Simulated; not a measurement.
**InReSe4: one candidate of a structure search**

Aim: relax a trial structure of InReSe4 and see where it ends.

Program: an electronic-structure code. Level of theory: DFT PBE, scalar-relativistic, plane waves, PAW. These are calculated values, not measurements.

## (1) Starting point

Symmetry: F-43m, No. 216, cubic system. Conventional cell: a = 8.349 Å, b = 8.349 Å, c = 8.349 Å, α = 90.00°, β = 90.00°, γ = 90.00°. In (site symmetry -43m) is surrounded by 12 Se at 3.46 Å and 4 Re at 3.62 Å. Re (site symmetry -43m) has 12 Se at 3.46 Å and 4 In at 3.62 Å as nearest neighbours. Around Se (site symmetry 3m) lie 6 Se at 2.92 to 2.98 Å and 3 Re at 3.46 Å and 3 In at 3.46 Å.

As a file:

```
In Re Se
1.0
     0.00000    4.17458    4.17458
     4.17458    0.00000    4.17458
     4.17458    4.17458    0.00000
In Re Se
1 1 4
Direct
  0.50000 0.50000 0.50000
  0.25000 0.25000 0.25000
  0.87617 0.37148 0.87617
  0.87617 0.87617 0.37148
  0.87617 0.87617 0.87617
  0.37148 0.87617 0.87617
```

Recipe of the guess: species swapped into a database cell of DyCdNi4 (F-43m, No. 216), with In on the Dy sites, Re on the Cd sites and Se on the Ni sites. Lengths come from tabulated atomic sizes and are only a guess.

## (2) Probe: one point on a coarse mesh

input.yaml

```yaml
crystal:
  lattice:
    - [0.0, 4.17458363, 4.17458363]
    - [4.17458363, 0.0, 4.17458363]
    - [4.17458363, 4.17458363, 0.0]
  atoms:
    - { symbol: In, position: [0.5, 0.5, 0.5] }
    - { symbol: Re, position: [0.25, 0.25, 0.25], spin: 1.0 }
    - { symbol: Se, position: [0.87617178, 0.37148467, 0.87617178] }
    - { symbol: Se, position: [0.87617178, 0.87617178, 0.37148467] }
    - { symbol: Se, position: [0.87617178, 0.87617178, 0.87617178] }
    - { symbol: Se, position: [0.37148467, 0.87617178, 0.87617178] }
basis:
  ecutwfc: 420
kpoints:
  mp_grid: { grid: [4, 4, 4] }
hamiltonian:
  xc: pbe
scf:
  occupations: { method: gaussian, width: 0.1 }
  lower_state_search: "off"
output:
  forces: true
  stress: true
  eigenvalues: true
  populations: true
magnetization:
  spin_polarized: true
```

Run with:

```bash
> dft run input.yaml --threads 1 --pin off --max-ram 2560MiB --backend cpu --events-out ev --progress --plain --runs-dir out
```

Log, cut to the lines that bear on the results:

```text
Warning: RAYON_NUM_THREADS=1 ignored (pool sized by the plan → 1); use --threads N
[...]
Pseudopotentials: kind: paw
Pseudopotential: In, paw, valence charge 13, recommended cutoff 420 eV (normal), In.paw
Pseudopotential: Re, paw, valence charge 15, recommended cutoff 420 eV (normal), Re.paw
Pseudopotential: Se, paw, valence charge 16, recommended cutoff 420 eV (normal), Se.paw
Functional definition: PBE
[...]
Crystal: 6 atoms, lattice volume = 145.502 Å³
Basis set: ecut = 420 eV, 2741 PW (Γ), exchange–correlation on 80×80×80 points (8 copies of the dense FFT grid, shifted against one another)
Bands: 56, of which v1, the nominal top of the filled ones, is band 46 counted from 1 (45 counted from 0)
Symmetry: 24 space group operations
Space group: F-43m (ITA 216), of the structure as read, at distance tolerance 5.3e-5 Å
Magnetic group: BNS 216.74 (UNI 1576), of the structure as read, at distance tolerance 5.3e-5 Å
k-points: 8 of 64 (time reversal used)
[...]
Starting moments: Σ|m| = 1 μB on 1 of 6 sites
[...]
SCF iter   1: F=—  HF=-38339.593106 eV  |F-HF|=—  |Δ(HF+E_count)|=         —  Δρ=6.40e-2 (↑4.90e-2 ↓6.40e-2)  dr2=6.02e1  dr2_m=1.73e-1  M=0.746 μB ∫|m|=0.768 μB  β_m=0.30  ethr=3.10e-3  ⟨swp⟩=7.1  Hψ=2968  notcnv=0  defer=3
[...]
spin=Collinear: Kerker preconditioning applied to the charge; magnetization (m = ρ↑ − ρ↓) channel mixes plain (no charge-response kernel on spin).
[...]
SCF converged after 17 iterations
Magnetization: 4.5177 μB (48.2588 up, 43.7412 down)
Absolute magnetization: 4.8001 μB (∫|ρ↑−ρ↓|, with the PAW one-centre terms)
Spin contamination: 0.5425 ħ² per cell (⟨S²⟩ above its minimum at these occupations)
Per-site moments (μB) at R_I (Å): [(0.06982368763756883, 1.4290533971050434), (4.073238533268871, 1.426619843732729), (-0.01666289636850023, 1.206234502554998), (-0.016662896368500664, 1.206234502554998), (-0.016662896368500393, 1.206234502554998), (-0.016662896368500518, 1.206234502554998)]
Free energy (F): -38334.756841 eV
[...]
E sigma→0 (E₀):  -38334.733784 eV
Entropy (-TS):   -0.046114 eV (-7.686 meV/atom)
Fermi energy:    10.211198 eV
[...]
--- Forces (eV/Å), atoms counted from 1 ---
  atom   1  In    -0.00000000     0.00000000     0.00000000
  atom   2  Re     0.00000000    -0.00000000     0.00000000
  atom   3  Se    -0.05564294     0.05564294    -0.05564294
  atom   4  Se    -0.05564294    -0.05564294     0.05564294
  atom   5  Se     0.05564294     0.05564294     0.05564294
  atom   6  Se     0.05564294    -0.05564294    -0.05564294
[...]
--- Stress (GPa, compression-positive) ---
       -1.329471      -0.000000       0.000000
       -0.000000      -1.329471      -0.000000
        0.000000      -0.000000      -1.329471
  P = ⅓ Tr σ = -1.3295 GPa (-13.295 kbar)
--- Band table (eV; the first three rows and the last of 16) ---
[...]
--- Löwdin populations: 6 sites ---
  site symbol       q [e]    m [muB]
     0     In     13.1285     0.1235
     1     Re     14.4199     4.4773
     2     Se     16.0424    -0.0303
     3     Se     16.0424    -0.0303
     4     Se     16.0424    -0.0303
     5     Se     16.0424    -0.0303
  spilling = 0.003067 (of n_electrons = 92.000000)
```

Run time: 25 s. Hardware: 1 thread of Arm Neoverse V1, shared host; peak memory 0.43 GiB.

Site by site:

| atom | moment in the atom's sphere (μB) | Löwdin electrons |
| --- | --- | --- |
| In1 | 0.07 | 13.13 |
| Re2 | 4.07 | 14.42 |
| Se3 | -0.02 | 16.04 |
| Se4 | -0.02 | 16.04 |
| Se5 | -0.02 | 16.04 |
| Se6 | -0.02 | 16.04 |

The Löwdin counts miss 0.28 of the 92 electrons, which the atomic orbitals do not span, so they are no charges.

Read-out: pressure -1.3 GPa, largest force 0.10 eV/Å, gap on this mesh none (metal). The coarse relaxation is skipped.

[end of part 1 of 2]
